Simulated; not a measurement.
**A Cl vacancy in rocksalt LiCl, 63 atoms, charge +1**

Aim: the barrier for an atom's jump, from a relaxed start and a climbing-image band; single points by other levels frame it (PBEsol and HSE06).

All numbers are computed with the unnamed code (PAW, plane waves).

### Step 1. The system as built

63 atoms (31 Cl, 32 Li); a = 10.133 Å, b = 10.133 Å, c = 10.133 Å, α = 90.00°, β = 90.00°, γ = 90.00°. All atoms were shaken off their sites by about 0.02 Å along each axis. Defect site 1: (0.250, 0.500, 0.500).

The runs, in order: (2) PBEsol relaxation at the single k point (¼, ¼, ¼), on 1 × NVIDIA GB200 with 8 threads of Arm Neoverse-V2; (3) HSE06 single point at the single k point (¼, ¼, ¼), on 1 × NVIDIA GB200 with 8 threads of Arm Neoverse-V2; (4) PBEsol band at the single k point (¼, ¼, ¼), on 1 × NVIDIA GB200 with 8 threads of Arm Neoverse-V2; (5) HSE06 single point at the single k point (¼, ¼, ¼), on 1 × NVIDIA GB200 with 8 threads of Arm Neoverse-V2.

### Step 2. PBEsol relaxation in the fixed cell

Contents of in.yaml:

```yaml
crystal:
  lattice:
    - [10.132709, 0.000000, 0.000000]
    - [0.000000, 10.132709, 0.000000]
    - [0.000000, 0.000000, 10.132709]
  atoms:
    - { symbol: Cl, position: [0.250991, 0.000680, 0.998649] }
    - { symbol: Cl, position: [0.248226, 0.995636, 0.499097] }
    - { symbol: Cl, position: [0.246905, 0.496586, 0.999842] }
    - { symbol: Cl, position: [0.752342, 0.002133, 0.999622] }
    - { symbol: Cl, position: [0.748474, 0.997598, 0.498988] }
    - { symbol: Cl, position: [0.748046, 0.498195, 0.000487] }
    - { symbol: Cl, position: [0.749254, 0.502553, 0.501035] }
    - { symbol: Cl, position: [0.998357, 0.248772, 0.000423] }
    - { symbol: Cl, position: [0.002035, 0.250368, 0.500986] }
    - { symbol: Cl, position: [0.997545, 0.748578, 0.000600] }
    - { symbol: Cl, position: [0.001694, 0.749727, 0.496933] }
    - { symbol: Cl, position: [0.504295, 0.249511, 0.002658] }
    - { symbol: Cl, position: [0.501098, 0.253004, 0.498509] }
    - { symbol: Cl, position: [0.501611, 0.750238, 0.001559] }
    - { symbol: Cl, position: [0.501130, 0.750271, 0.501853] }
    - { symbol: Cl, position: [0.997883, 0.000795, 0.252974] }
    - { symbol: Cl, position: [0.998047, 0.001355, 0.752924] }
    - { symbol: Cl, position: [0.000611, 0.500197, 0.248569] }
    - { symbol: Cl, position: [0.000860, 0.501039, 0.751453] }
    - { symbol: Cl, position: [0.501592, 0.002504, 0.249480] }
    - { symbol: Cl, position: [0.499400, 0.001433, 0.753286] }
    - { symbol: Cl, position: [0.501462, 0.500837, 0.250214] }
    - { symbol: Cl, position: [0.499669, 0.500958, 0.749765] }
    - { symbol: Cl, position: [0.252302, 0.249833, 0.252947] }
    - { symbol: Cl, position: [0.249368, 0.250955, 0.746045] }
    - { symbol: Cl, position: [0.249474, 0.750271, 0.247299] }
    - { symbol: Cl, position: [0.250755, 0.751740, 0.745916] }
    - { symbol: Cl, position: [0.747145, 0.249328, 0.248270] }
    - { symbol: Cl, position: [0.748976, 0.244595, 0.747839] }
    - { symbol: Cl, position: [0.753236, 0.750449, 0.252299] }
    - { symbol: Cl, position: [0.749775, 0.748864, 0.749629] }
    - { symbol: Li, position: [0.998942, 0.999861, 0.998965] }
    - { symbol: Li, position: [0.001751, 0.001959, 0.501936] }
    - { symbol: Li, position: [0.999635, 0.499067, 0.004133] }
    - { symbol: Li, position: [0.999137, 0.501356, 0.501649] }
    - { symbol: Li, position: [0.500258, 0.002126, 0.997943] }
    - { symbol: Li, position: [0.498178, 0.995397, 0.498154] }
    - { symbol: Li, position: [0.502789, 0.502492, 0.999087] }
    - { symbol: Li, position: [0.497542, 0.498723, 0.499285] }
    - { symbol: Li, position: [0.250945, 0.248339, 0.004268] }
    - { symbol: Li, position: [0.249716, 0.251109, 0.500778] }
    - { symbol: Li, position: [0.250068, 0.747138, 0.995889] }
    - { symbol: Li, position: [0.249992, 0.750126, 0.500967] }
    - { symbol: Li, position: [0.748209, 0.252413, 0.002833] }
    - { symbol: Li, position: [0.753040, 0.249575, 0.499836] }
    - { symbol: Li, position: [0.747943, 0.749428, 0.998716] }
    - { symbol: Li, position: [0.751149, 0.751854, 0.500376] }
    - { symbol: Li, position: [0.250457, 0.001580, 0.250354] }
    - { symbol: Li, position: [0.250787, 0.999090, 0.750274] }
    - { symbol: Li, position: [0.249330, 0.496816, 0.250667] }
    - { symbol: Li, position: [0.246956, 0.502378, 0.751271] }
    - { symbol: Li, position: [0.753130, 0.002658, 0.249490] }
    - { symbol: Li, position: [0.746448, 0.004949, 0.749681] }
    - { symbol: Li, position: [0.752293, 0.499988, 0.248124] }
    - { symbol: Li, position: [0.750661, 0.501893, 0.748130] }
    - { symbol: Li, position: [0.000492, 0.248177, 0.251839] }
    - { symbol: Li, position: [0.999063, 0.254760, 0.753867] }
    - { symbol: Li, position: [0.998719, 0.748745, 0.251196] }
    - { symbol: Li, position: [0.000695, 0.751962, 0.748099] }
    - { symbol: Li, position: [0.495464, 0.249966, 0.249076] }
    - { symbol: Li, position: [0.499431, 0.251013, 0.750002] }
    - { symbol: Li, position: [0.499736, 0.749487, 0.246579] }
    - { symbol: Li, position: [0.501854, 0.749380, 0.747543] }
  symmetry: { detect: false }
kpoints:
  mp_grid: { grid: [1, 1, 1], shift: [0.25, 0.25, 0.25] }
hamiltonian:
  xc: pbesol
total_charge: 1
scf:
  occupations: { method: fermi_dirac, width: 0.01 }
relax:
  f_tol: 0.03
  max_steps: 80
  escape_saddle: false
  adjacent_minimum: "off"
output:
  forces: true
  eigenvalues: true
  populations: true
  charged_corrections: { epsilon: 11 }
```

On the command line:

```sh
$ dft run in.yaml --threads 8 --pin off --max-ram 118750MiB --runs-dir r --events-out ev --progress --plain --backend cuda --devices 0, --max-vram 170GiB
```

From the report of the run (the log itself wasn't saved):

```
                           item             value
                    plane waves             20341
                       k points                 1
                          bands               219
                      electrons               312
SCF iterations of the last step                 4
               free energy (eV)       -39500.4424
        E at zero smearing (eV)       -39500.4424
              Fermi energy (eV)             4.482
           largest force (eV/Å)  0.011 on atom 39
             monopole term (eV)             0.183
```

Wall time 2.5 s (1 × NVIDIA GB200 with 8 threads of Arm Neoverse-V2, shared host); peak host memory 1.7 GiB.

Recorded steps of the relaxation:

```
accepted step  energy change (eV)  largest force component (eV/Å)  SCF cycles
            1               0.000                           0.804           7
            2              -0.793                           0.152           6
            3              -0.852                           0.010           6
            4              -0.852                           0.010           4
```

Largest shifts, less the median shift:

```
atom  shift (Å)      dx      dy      dz
Li39      0.241   0.240   0.018   0.009
Li50      0.224   0.005   0.038  -0.221
Li43      0.224  -0.002   0.223  -0.007
Li41      0.222   0.001  -0.222  -0.002
Li35      0.212  -0.211  -0.006  -0.012
Li51      0.210   0.027  -0.015   0.208
Cl26      0.099   0.003  -0.052   0.085
Cl22      0.091  -0.072  -0.001   0.056
```

The shell about the vacant site (Å):

```
atom  before (Å)  after (Å)  own shift (Å)
Li41       2.522      2.749          0.227
Li39       2.508      2.750          0.242
Li50       2.527      2.750          0.226
Li51       2.546      2.751          0.208
Li35       2.542      2.751          0.210
Li43       2.534      2.752          0.218
Cl13       3.569      3.502          0.074
Cl25       3.547      3.502          0.051
```

At the single k point (¼, ¼, ¼) the filled levels end at 1.748 eV and the empty ones begin at 7.209 eV, a spacing of 5.46 eV.

### Step 3. HSE06 single point

Contents of in.yaml:

```yaml
crystal:
  lattice:
    - [10.132709, 0.000000, 0.000000]
    - [0.000000, 10.132709, 0.000000]
    - [0.000000, 0.000000, 10.132709]
  atoms:
    - { symbol: Cl, position: [0.249988, 0.000139, 0.000020] }
    - { symbol: Cl, position: [0.249962, 0.000144, 0.499989] }
    - { symbol: Cl, position: [0.249962, 0.500056, 0.000029] }
    - { symbol: Cl, position: [0.749971, 0.000242, 0.000017] }
    - { symbol: Cl, position: [0.749991, 0.000215, 0.499987] }
    - { symbol: Cl, position: [0.749968, 0.500159, 0.999992] }
    - { symbol: Cl, position: [0.749947, 0.500262, 0.500025] }
    - { symbol: Cl, position: [0.001179, 0.251398, 0.000144] }
    - { symbol: Cl, position: [0.005437, 0.255715, 0.500080] }
    - { symbol: Cl, position: [0.001177, 0.748875, 0.000026] }
    - { symbol: Cl, position: [0.005498, 0.744681, 0.500001] }
    - { symbol: Cl, position: [0.498699, 0.251477, 0.000038] }
    - { symbol: Cl, position: [0.494473, 0.255689, 0.499995] }
    - { symbol: Cl, position: [0.498755, 0.748928, 0.999898] }
    - { symbol: Cl, position: [0.494537, 0.744744, 0.499919] }
    - { symbol: Cl, position: [0.001232, 0.000163, 0.251332] }
    - { symbol: Cl, position: [0.001219, 0.000272, 0.748785] }
    - { symbol: Cl, position: [0.005418, 0.500088, 0.255489] }
    - { symbol: Cl, position: [0.005337, 0.500258, 0.744665] }
    - { symbol: Cl, position: [0.498720, 0.000176, 0.251206] }
    - { symbol: Cl, position: [0.498683, 0.000209, 0.748709] }
    - { symbol: Cl, position: [0.494551, 0.500210, 0.255423] }
    - { symbol: Cl, position: [0.494419, 0.500227, 0.744530] }
    - { symbol: Cl, position: [0.249981, 0.255582, 0.255563] }
    - { symbol: Cl, position: [0.249946, 0.255699, 0.744521] }
    - { symbol: Cl, position: [0.250000, 0.744625, 0.255398] }
    - { symbol: Cl, position: [0.249962, 0.744773, 0.744512] }
    - { symbol: Cl, position: [0.749937, 0.251461, 0.251316] }
    - { symbol: Cl, position: [0.749916, 0.251497, 0.748723] }
    - { symbol: Cl, position: [0.750037, 0.748944, 0.251290] }
    - { symbol: Cl, position: [0.749956, 0.749054, 0.748692] }
    - { symbol: Li, position: [0.998702, 0.000191, 0.999911] }
    - { symbol: Li, position: [0.997516, 0.000458, 0.500146] }
    - { symbol: Li, position: [0.997414, 0.500130, 0.000546] }
    - { symbol: Li, position: [0.978468, 0.500270, 0.500185] }
    - { symbol: Li, position: [0.501117, 0.000293, 0.999778] }
    - { symbol: Li, position: [0.502535, 0.999683, 0.499763] }
    - { symbol: Li, position: [0.502659, 0.500274, 0.999805] }
    - { symbol: Li, position: [0.521404, 0.499990, 0.499862] }
    - { symbol: Li, position: [0.249928, 0.247503, 0.000379] }
    - { symbol: Li, position: [0.250003, 0.228708, 0.500289] }
    - { symbol: Li, position: [0.249934, 0.752570, 0.999887] }
    - { symbol: Li, position: [0.249946, 0.771636, 0.500015] }
    - { symbol: Li, position: [0.749761, 0.249194, 0.000278] }
    - { symbol: Li, position: [0.750012, 0.247680, 0.500043] }
    - { symbol: Li, position: [0.749911, 0.751437, 0.999830] }
    - { symbol: Li, position: [0.750035, 0.752875, 0.499951] }
    - { symbol: Li, position: [0.249996, 0.999940, 0.247484] }
    - { symbol: Li, position: [0.250002, 0.000163, 0.752649] }
    - { symbol: Li, position: [0.250037, 0.499999, 0.228567] }
    - { symbol: Li, position: [0.249778, 0.500308, 0.771520] }
    - { symbol: Li, position: [0.750084, 0.000303, 0.248823] }
    - { symbol: Li, position: [0.749812, 0.000793, 0.751149] }
    - { symbol: Li, position: [0.750014, 0.500244, 0.247420] }
    - { symbol: Li, position: [0.749984, 0.500496, 0.752481] }
    - { symbol: Li, position: [0.999410, 0.249428, 0.249694] }
    - { symbol: Li, position: [0.999401, 0.249985, 0.750924] }
    - { symbol: Li, position: [0.999384, 0.750653, 0.249543] }
    - { symbol: Li, position: [0.999370, 0.750953, 0.750572] }
    - { symbol: Li, position: [0.500312, 0.249531, 0.249498] }
    - { symbol: Li, position: [0.500410, 0.249770, 0.750493] }
    - { symbol: Li, position: [0.500548, 0.750668, 0.249111] }
    - { symbol: Li, position: [0.500620, 0.750719, 0.750247] }
  symmetry: { detect: false }
kpoints:
  mp_grid: { grid: [1, 1, 1], shift: [0.25, 0.25, 0.25] }
hamiltonian:
  xc: hse06
total_charge: 1
scf:
  occupations: { method: fermi_dirac, width: 0.01 }
output:
  forces: true
  eigenvalues: true
  populations: true
  charged_corrections: { epsilon: 11 }
  eigenstates: { kpoints: [[0.25, 0.25, 0.25]], e_range: [-6.0, 6.0], localisation: true }
```

On the command line:

```sh
$ dft run in.yaml --threads 8 --pin off --max-ram 118750MiB --runs-dir r --events-out ev --progress --plain --backend cuda --devices 0, --max-vram 170GiB
```

The log of the run:

```text
Pseudopotentials: kind: paw
Functional definition: HSE06
  parameter a = 0.25
  parameter omega = 0.11/bohr
  exchange = pbe_x - a*pbe_x_sr(omega) + a*exact_x_sr(omega)
  correlation = pbe_c
Crystal: 63 atoms, lattice volume = 1040.343 Å³
Basis set: ecut = 420 eV, 20341 PW (Γ), exchange–correlation on 144×144×144 points (8 copies of the dense FFT grid, shifted against one another)
Bands: 219, of which v1, the nominal top of the filled ones, is band 156 counted from 1 (155 counted from 0)
Symmetry: 1 space group operations
k-points: 1
Non-local potential: Cl, projectors of the file, l = 0: 2, l = 1: 2, l = 2: 2
Non-local potential: Li, projectors of the file, l = 0: 3, l = 1: 2, l = 2: 1
PAW form: soft (Blöchl's): semilocal exchange-correlation on the pseudo side does not see the compensation charge
PAW frozen core: Cl, regenerated for the run's functional, and the local potential with it (the file was generated under x = pbe(κ = 0.804, μ = 0.2195149727645171), c = pbe(β = 0.06672455060314922))
PAW one-centre angular grid: Cl, 110 points (default); XC on 64 Gauss nodes
PAW one-centre angular grid: Li, 110 points (default); XC on 96 Gauss nodes
Initial density: superposition of atomic densities (neutral atoms scaled as one to the charged cell's electrons: chi_scale 0, normalization atom), corrected by the library's trained network
Initial wavefunctions: pseudopotential atomic-orbital guess
Functional: x = pbe(κ = 0.804, μ = 0.2195149727645171), c = pbe(β = 0.06672455060314922), warm-up for x = pbe(κ = 0.804, μ = 0.2195149727645171) + 0.25 (exact − pbe) at short range (hse, ω = 0.20786987370883472 Å⁻¹), c = pbe(β = 0.06672455060314922); HSE06 as pw.x's `hse` composes it (authors' and Libxc's form: `xc: wpbeh`)
SCF iter   1: F=—  HF=-40132.916832 eV  |F-HF|=—  |Δ(HF+E_count)|=         —  Δρ=1.96e-3  dr2=8.81e-2  ethr=1.77e-3  ⟨swp⟩=15.0  Hψ=1236  notcnv=0
preconditioner: auto → none  [insulator: Δε(μ)=5.535 eV  Ē_g=13.037 eV  σ=0.010 eV  W_gap=1.00  n_scr=178 (ndim 8)  ℏωp=18.1 eV  f_vac=0.016  D(μ)=0.00/eV (n_scr^D=0)]
SCF iter   2: F=—  HF=-40132.904119 eV  |F-HF|=—  |Δ(HF+E_count)|=   1.27e-2  Δρ=1.00e-3  dr2=1.86e-2  ethr=2.82e-5  ⟨swp⟩=9.0  Hψ=770  notcnv=0
SCF iter   3: F=-40132.904743 eV  HF=-40132.903039 eV  |F-HF|=1.70e-3  |Δ(HF+E_count)|=   1.08e-3  Δρ=4.52e-4  dr2=3.00e-3  ethr=5.97e-6  ⟨swp⟩=9.0  Hψ=723  notcnv=0
SCF 1 stopped early in 3 iterations: F = -40132.904743 eV  dr2 = 3.00e-3
Initial density: handed on by an earlier stage of this run
Initial wavefunctions: those handed on with the density
Functional: x = pbe(κ = 0.804, μ = 0.2195149727645171) + 0.25 (exact − pbe) at short range (hse, ω = 0.20786987370883472 Å⁻¹), c = pbe(β = 0.06672455060314922); HSE06 as pw.x's `hse` composes it (authors' and Libxc's form: `xc: wpbeh`)
[... 1 line left out ...]
Frozen-core exchange: fock
[... 9 lines left out ...]
SCF 2 stopped early in 6 iterations: F = -40159.692671 eV  dr2 = 1.41e-5
  Residual-converged pass: ⟨swp⟩=3.0  Hψ=457  notcnv=0  max |occ|·‖R‖ = 6.5e-6 eV (tolerance 6.7e-6 eV)  dr2=1.40e-5  dr2_onsite=1.41e-6  max |Δocc| = 0.0e0
hybrid outer 1: dexx = +4.432e-2 eV, tail = 5.11e-5 eV
[... 1 line left out ...]
preconditioner: auto → none  [insulator: Δε(μ)=6.781 eV  Ē_g=14.881 eV  σ=0.010 eV  W_gap=1.00  n_scr=178 (ndim 8)  ℏωp=18.1 eV  f_vac=0.018  D(μ)=0.00/eV (n_scr^D=0)]
SCF iter   2: F=—  HF=-40159.693064 eV  |F-HF|=—  |Δ(HF+E_count)|=   3.36e-7  Δρ=3.52e-6  dr2=6.77e-8  ethr=4.58e-10  ⟨swp⟩=3.0  Hψ=484  notcnv=0
SCF iter   3: F=-40159.693065 eV  HF=-40159.693065 eV  |F-HF|=2.73e-8  |Δ(HF+E_count)|=   2.59e-7  Δρ=1.38e-6  dr2=3.52e-8  ethr=1.12e-11  ⟨swp⟩=8.0  Hψ=763  notcnv=0
SCF 3 converged in 3 iterations: F = -40159.693065 eV  dr2 = 3.52e-8
  Residual-converged pass: ⟨swp⟩=2.0  Hψ=345  notcnv=0  max |occ|·‖R‖ = 1.5e-6 eV (tolerance 2.5e-6 eV)  dr2=3.53e-8  dr2_onsite=6.87e-10  max |Δocc| = 0.0e0
hybrid outer 2: dexx = +3.029e-7 eV, tail = 7.44e-8 eV, Δε = 1.08e-3 eV (about 6.46e-5 eV left of the loop's levels), ΔF = 2.34e-3 eV/Å (tail 8.28e-4)
[... 45 lines left out ...]
  atom  19  Cl     0.01523057    -0.00012479    -0.01511289
  atom  20  Cl    -0.00357104    -0.00125409     0.00330207
  atom  21  Cl    -0.00338398     0.00045624    -0.00432778
  atom  22  Cl    -0.01484854    -0.00117360     0.01388080
  atom  23  Cl    -0.01452109     0.00073808    -0.01718209
  atom  24  Cl    -0.00080405     0.01638317     0.01539018
  atom  25  Cl    -0.00075886     0.01417196    -0.01147389
  atom  26  Cl    -0.00085648    -0.01356905     0.01539428
  atom  27  Cl    -0.00020532    -0.01704649    -0.01468605
  atom  28  Cl     0.00038923     0.00360888     0.00385732
  atom  29  Cl     0.00013862     0.00553825    -0.00167735
  atom  30  Cl    -0.00148835    -0.00354119     0.00134990
  atom  31  Cl    -0.00018079    -0.00353358    -0.00300685
  atom  32  Li     0.00050489    -0.00042153     0.00156755
  atom  33  Li    -0.00742522    -0.00220010    -0.00117403
  atom  34  Li    -0.00617589     0.00048217    -0.00411624
  atom  35  Li    -0.02891509    -0.00149381    -0.00173478
  atom  36  Li     0.00073402    -0.00121532     0.00193837
  atom  37  Li     0.00636379     0.00474926     0.00221737
  atom  38  Li     0.00396984    -0.00092459     0.00147761
  atom  39  Li     0.02987375     0.00257844     0.00173650
  atom  40  Li    -0.00009128    -0.00513845    -0.00314221
  atom  41  Li    -0.00052644    -0.02973066    -0.00281185
  atom  42  Li     0.00023789     0.00763400     0.00150021
  atom  43  Li     0.00093384     0.02858724    -0.00040493
  atom  44  Li     0.00186766    -0.00232214    -0.00248937
  atom  45  Li    -0.00134071    -0.00614910    -0.00016103
  atom  46  Li     0.00106329     0.00055686     0.00163547
  atom  47  Li     0.00016615     0.00510437     0.00020371
  atom  48  Li    -0.00050410     0.00057297    -0.00655343
  atom  49  Li    -0.00058852     0.00124304     0.00534581
  atom  50  Li    -0.00076410     0.00110489    -0.02945204
  atom  51  Li     0.00225515    -0.00095192     0.02890978
  atom  52  Li    -0.00119550    -0.00139940    -0.00032952
  atom  53  Li     0.00169138    -0.00515983     0.00051051
  atom  54  Li    -0.00107226    -0.00042327    -0.00510824
  atom  55  Li    -0.00001634    -0.00234265     0.00690894
  atom  56  Li     0.00269820     0.00465461     0.00162976
  atom  57  Li     0.00300021    -0.00005004    -0.00605803
  atom  58  Li     0.00364584    -0.00217761     0.00199450
  atom  59  Li     0.00307232    -0.00445277    -0.00267276
  atom  60  Li    -0.00060505     0.00404273     0.00335505
  atom  61  Li    -0.00257979     0.00237739    -0.00295991
  atom  62  Li    -0.00280227    -0.00263953     0.00587051
  atom  63  Li    -0.00394549    -0.00233392    -0.00037292
  max |Σ_I F_I| component: 6.91e-5 eV/Å
--- Charged-cell corrections in eV (Makov–Payne, q = +1.000 e, ε = 11.000) ---
  F (periodic)     = -40159.693065  (uncorrected; the corrections below are reported, never added to it)
  E_corr1          = +0.183277  (monopole, q²α_M/2εL)
  F Makov-Payne    = -40159.509787  (F + E_corr1; no measured alignment; for a localised charge, not one spread in a band: unchecked)
--- Band table (eV) ---
[... 1 line left out ...]
--- Löwdin populations: 63 sites ---
  site symbol       q [e]
     0     Cl      7.6296
     1     Cl      7.6367
     2     Cl      7.6367
     3     Cl      7.6301
     4     Cl      7.6296
     5     Cl      7.6296
     6     Cl      7.6367
     7     Cl      7.6310
     8     Cl      7.6314
     9     Cl      7.6310
    10     Cl      7.6311
    11     Cl      7.6309
    12     Cl      7.6311
    13     Cl      7.6309
    14     Cl      7.6314
    15     Cl      7.6310
    16     Cl      7.6310
    17     Cl      7.6314
    18     Cl      7.6311
    19     Cl      7.6310
    20     Cl      7.6310
    21     Cl      7.6311
    22     Cl      7.6315
    23     Cl      7.6314
    24     Cl      7.6311
    25     Cl      7.6311
    26     Cl      7.6314
    27     Cl      7.6310
    28     Cl      7.6310
    29     Cl      7.6310
    30     Cl      7.6310
    31     Li      2.3050
    32     Li      2.3039
    33     Li      2.3039
    34     Li      2.2938
    35     Li      2.3050
    36     Li      2.3039
    37     Li      2.3039
    38     Li      2.2938
    39     Li      2.3039
    40     Li      2.2939
    41     Li      2.3039
    42     Li      2.2938
    43     Li      2.3050
    44     Li      2.3039
    45     Li      2.3050
    46     Li      2.3039
    47     Li      2.3039
    48     Li      2.3039
    49     Li      2.2938
    50     Li      2.2938
    51     Li      2.3050
    52     Li      2.3050
    53     Li      2.3039
    54     Li      2.3039
    55     Li      2.3075
    56     Li      2.3074
    57     Li      2.3074
    58     Li      2.3074
    59     Li      2.3074
    60     Li      2.3074
    61     Li      2.3074
    62     Li      2.3075
  spilling = 0.005528 (of n_electrons = 312.000000)
```

It took 10 s on 1 × NVIDIA GB200 with 8 threads of Arm Neoverse-V2, shared host; peak host memory 3 GiB.

Top filled level 0.837 eV, lowest empty level 7.618 eV: 6.78 eV apart at the single k point (¼, ¼, ¼).

Frontier states and how far they spread:

```
level (eV)  spin  filling  atoms sharing it  main element  its share  largest atom
     -0.20  both     2.00              29.7            Cl       0.92             –
     -0.20  both     2.00              29.7            Cl       0.92             –
     -0.08  both     2.00              24.3            Cl       0.92    Cl4 (0.10)
     -0.08  both     2.00              24.3            Cl       0.92    Cl4 (0.10)
     -0.05  both     2.00              30.3            Cl       0.93             –
      0.00  both     2.00              32.9            Cl       0.92             –
      0.00  both     2.00              32.8            Cl       0.92             –
      6.78  both     0.00              12.6            Li       0.73   Li35 (0.11)
```

The largest force by HSE06 is only 0.03 eV/Å (on Li39), so the positions lie close to this level's own in this cell.

[end of part 1 of 2]
